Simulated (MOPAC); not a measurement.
# PM3 run of C3H9ISn (iodotrimethylstannane)

Aim: the vertical ionisation energy of C3H9ISn (iodotrimethylstannane) at PM3, from 2 runs. 

Program for the calculation: MOPAC 23.2.5.

## Step 1: The molecule

C3H9ISn has 14 atoms, charge 0, and is taken as a singlet. SMILES: `[CH3][Sn]([CH3])([CH3])[I]`. Geometry: optimised at PM3.

Bond lengths: C1–Sn2 2.129 Å, Sn2–C3 2.129 Å, Sn2–C4 2.129 Å, Sn2–I5 2.668 Å, C1–H6 1.093 Å, C1–H7 1.091 Å, C1–H8 1.091 Å, C3–H9 1.091 Å, C3–H10 1.093 Å, C3–H11 1.091 Å, C4–H12 1.093 Å, C4–H13 1.091 Å, C4–H14 1.091 Å. Some angles: C1–Sn2–C3 113.4°, C1–Sn2–C4 113.3°, C1–Sn2–I5 105.2°, C3–Sn2–C4 113.3°, C3–Sn2–I5 105.3°, C4–Sn2–I5 105.3°, Sn2–C1–H6 108.7°, Sn2–C1–H7 111.2°, Sn2–C1–H8 111.2°, Sn2–C3–H9 111.2°.

## Step 2: The harmonic vibrations at PM3

run.mop

```
PM3 FORCE THERMO(298,398,100) CHARGE=0 AUX(PRECISION=6) T=10M THREADS=1
C3H9ISn charge 0

C     -1.648136 +1     1.216572 +1     0.244795 +1
Sn     0.186179 +1     0.241006 +1    -0.219546 +1
C      1.430044 +1    -0.071428 +1     1.479708 +1
C     -0.065937 +1    -1.504660 +1    -1.411578 +1
I      1.522949 +1     1.958148 +1    -1.763483 +1
H     -2.251207 +1     0.550359 +1     0.866378 +1
H     -1.474491 +1     2.142879 +1     0.794401 +1
H     -2.210491 +1     1.451224 +1    -0.660159 +1
H      1.607688 +1     0.861703 +1     2.016353 +1
H      0.931112 +1    -0.771567 +1     2.154097 +1
H      2.393712 +1    -0.493626 +1     1.191068 +1
H     -0.610540 +1    -2.251119 +1    -0.828375 +1
H      0.897119 +1    -1.926266 +1    -1.703130 +1
H     -0.635991 +1    -1.286355 +1    -2.315796 +1
```

Launch:

```sh
mopac run.mop
```

run.out:

```text
MOPAC v23.2.5
PM3 CALCULATION RESULTS
[...]
           Empirical Formula: C3 H9 Sn I  =    14 atoms
      MOLECULAR POINT GROUP   :   C3v
[...]
 DIPOLE           X         Y         Z       TOTAL
 POINT-CHG.    -1.126     1.715     3.754     4.278
 HYBRID        -0.098     0.150     0.331     0.376
 SUM           -1.224     1.865     4.085     4.654
          GRADIENT NORM =   0.07820
[...]
          ZERO POINT ENERGY      68.299 KCAL/MOL
[...]
 FREQUENCY            91.58         C  4 -- H 12         +22.2% (536.7%)      0.0%
[...]
 FREQUENCY            92.24         C  1 -- H  6         +11.4% (382.6%)      0.0%
[...]
 FREQUENCY          3143.81         C  1 -- H  8         +16.4% ( 41.7%)     96.7%
[...]
 FREQUENCY          3144.25         C  4 -- H 14         +24.9% ( 51.4%)     97.2%
[...]
 FREQUENCY          3224.47         C  1 -- H  7         +12.9% ( 34.5%)     97.9%
[...]
 FREQUENCY          3224.64         C  3 -- H 11         +20.2% ( 43.2%)     97.9%
[...]
   TEMP. (K)   PARTITION FUNCTION   H.O.F.    ENTHALPY  HEAT CAPACITY ENTROPY
                                   KCAL/MOL   CAL/MOLE    CAL/K/MOL  CAL/K/MOL
 298.00  VIB.     0.3193D+04                  4754.8688    26.6182    31.9898
         ROT.     0.2555D+06                   888.2803     2.9808    27.7235
         INT.     0.8157D+09                  5643.1491    29.5990    59.7134
         TRA.     0.4792D+28                  1480.4672     4.9680    42.8967
         TOT.                      -20.529    7123.6162    34.5670   102.6100
 298.00  VIB.     0.3193D+04                  4754.8688    26.6182    31.9898
         ROT.     0.2555D+06                   888.2803     2.9808    27.7235
[...]
           FORCE CONSTANT IN CARTESIAN COORDINATES (Millidynes/A)
    ATOM   CHEMICAL       X               Y               Z
   NUMBER   SYMBOL  FORCE CONSTANT  FORCE CONSTANT  FORCE CONSTANT
      1       C        4.226188        7.736716        7.666404
      2      Sn        3.182928        3.144418        2.887741
      3       C        7.224120        4.738675        7.666513
      4       C        7.225968        6.530838        5.872501
      5       I        0.198294        0.358084        1.423106
      6       H        1.003506        1.399503        4.298866
      7       H        1.150174        2.153322        3.495662
      8       H        1.152489        4.960158        0.686510
      9       H        1.305701        1.997849        3.495607
     10       H        0.900038        1.503223        4.298613
[...]
 * JOB ENDED NORMALLY *
[...]
```

Run time: 0.1 s. Hardware: 1 thread of Intel Xeon 6975P-C (Granite Rapids), shared host.

## Step 3: The doublet cation: a single-point energy at PM3

c3h9isn.mop

```
PM3 1SCF DISP UHF DOUBLET CHARGE=1 AUX(PRECISION=6) THREADS=1
C3H9ISn energy

C     -1.648136 +1     1.216572 +1     0.244795 +1
Sn     0.186179 +1     0.241006 +1    -0.219546 +1
C      1.430044 +1    -0.071428 +1     1.479708 +1
C     -0.065937 +1    -1.504660 +1    -1.411578 +1
I      1.522949 +1     1.958148 +1    -1.763483 +1
H     -2.251207 +1     0.550359 +1     0.866378 +1
H     -1.474491 +1     2.142879 +1     0.794401 +1
H     -2.210491 +1     1.451224 +1    -0.660159 +1
H      1.607688 +1     0.861703 +1     2.016353 +1
H      0.931112 +1    -0.771567 +1     2.154097 +1
H      2.393712 +1    -0.493626 +1     1.191068 +1
H     -0.610540 +1    -2.251119 +1    -0.828375 +1
H      0.897119 +1    -1.926266 +1    -1.703130 +1
H     -0.635991 +1    -1.286355 +1    -2.315796 +1
```

Launch:

```sh
mopac c3h9isn.mop
```

c3h9isn.out, shortened:

```text
MOPAC v23.2.5
PM3 CALCULATION RESULTS
[...]
           Empirical Formula: C3 H9 Sn I  =    14 atoms
      MOLECULAR POINT GROUP   :   C3v
[...]
     SCF FIELD WAS ACHIEVED
[...]
                              SUM =        202.74520 KCAL/MOL = FINAL HEAT OF FORMATION
          TOTAL ENERGY            =       -856.56474 EV
          ELECTRONIC ENERGY       =      -2913.21192 EV
          CORE-CORE REPULSION     =       2056.64719 EV
          COSMO AREA              =        167.64 SQUARE ANGSTROMS
          COSMO VOLUME            =        171.18 CUBIC ANGSTROMS
          IONIZATION POTENTIAL    =         14.186734 EV
          ALPHA SOMO LUMO (EV)    =        -14.822 -7.621
          BETA  SOMO LUMO (EV)    =        -14.187 -8.979
          NO. OF ALPHA ELECTRONS  =         16
          NO. OF BETA  ELECTRONS  =         15
          MOLECULAR WEIGHT        =        290.6986         POINT GROUP:  C3v
[...]
                             CARTESIAN COORDINATES
   1    C       -1.648136000     1.216572000     0.244795000
[...]
              NET ATOMIC CHARGES AND DIPOLE CONTRIBUTIONS
  ATOM NO.   TYPE          CHARGE      No. of ELECS.   s-Pop       p-Pop
    1          C          -0.200731        4.2007     1.17186     3.02887
    2         Sn           0.215940        3.7841     1.28403     2.50003
    3          C          -0.197705        4.1977     1.17159     3.02612
    4          C          -0.202212        4.2022     1.17200     3.03021
    5          I           0.618348        6.3817     1.99127     4.39038
    6          H           0.100243        0.8998     0.89976
    7          H           0.079020        0.9210     0.92098
    8          H           0.076018        0.9240     0.92398
    9          H           0.077710        0.9223     0.92229
   10          H           0.101483        0.8985     0.89852
   11          H           0.076892        0.9231     0.92311
   12          H           0.099708        0.9003     0.90029
[...]
 DIPOLE           X         Y         Z       TOTAL
 POINT-CHG.     0.831     1.036    -0.867     1.586
 HYBRID        -0.158    -0.207     0.193     0.324
 SUM            0.673     0.829    -0.675     1.263
[...]
                    (S**2)  =    0.772342
[...]
 * JOB ENDED NORMALLY *
[...]
```

Wall time 0.04 s (1 thread of Intel Xeon 6975P-C (Granite Rapids), shared host).

## Step 4: Summary of results

At PM3:

| quantity | value |
| --- | --- |
| run 2, PM3: heat of formation | -20.5 kcal/mol |
| run 2, PM3: lowest harmonic wavenumber | 92 cm⁻¹ |
| run 2, PM3: highest harmonic wavenumber | 3225 cm⁻¹ |
| run 2, PM3: zero-point energy | 285.8 kJ/mol |
| doublet cation: total energy | -31.47817 Eh |
| doublet cation: HOMO energy (over α and β) | -14.19 eV |
| doublet cation: LUMO energy (over α and β) | -8.98 eV |
| doublet cation: heat of formation | 202.7 kcal/mol |
| doublet cation: ⟨S²⟩ | 0.772 |
| vertical ionisation energy (to the doublet cation) | 9.682 eV |

**Reading.** The vertical ionisation energy comes to 9.68 eV (934 kJ/mol). All 36 modes (run 2, PM3) are real, so the shape is a minimum at this level.
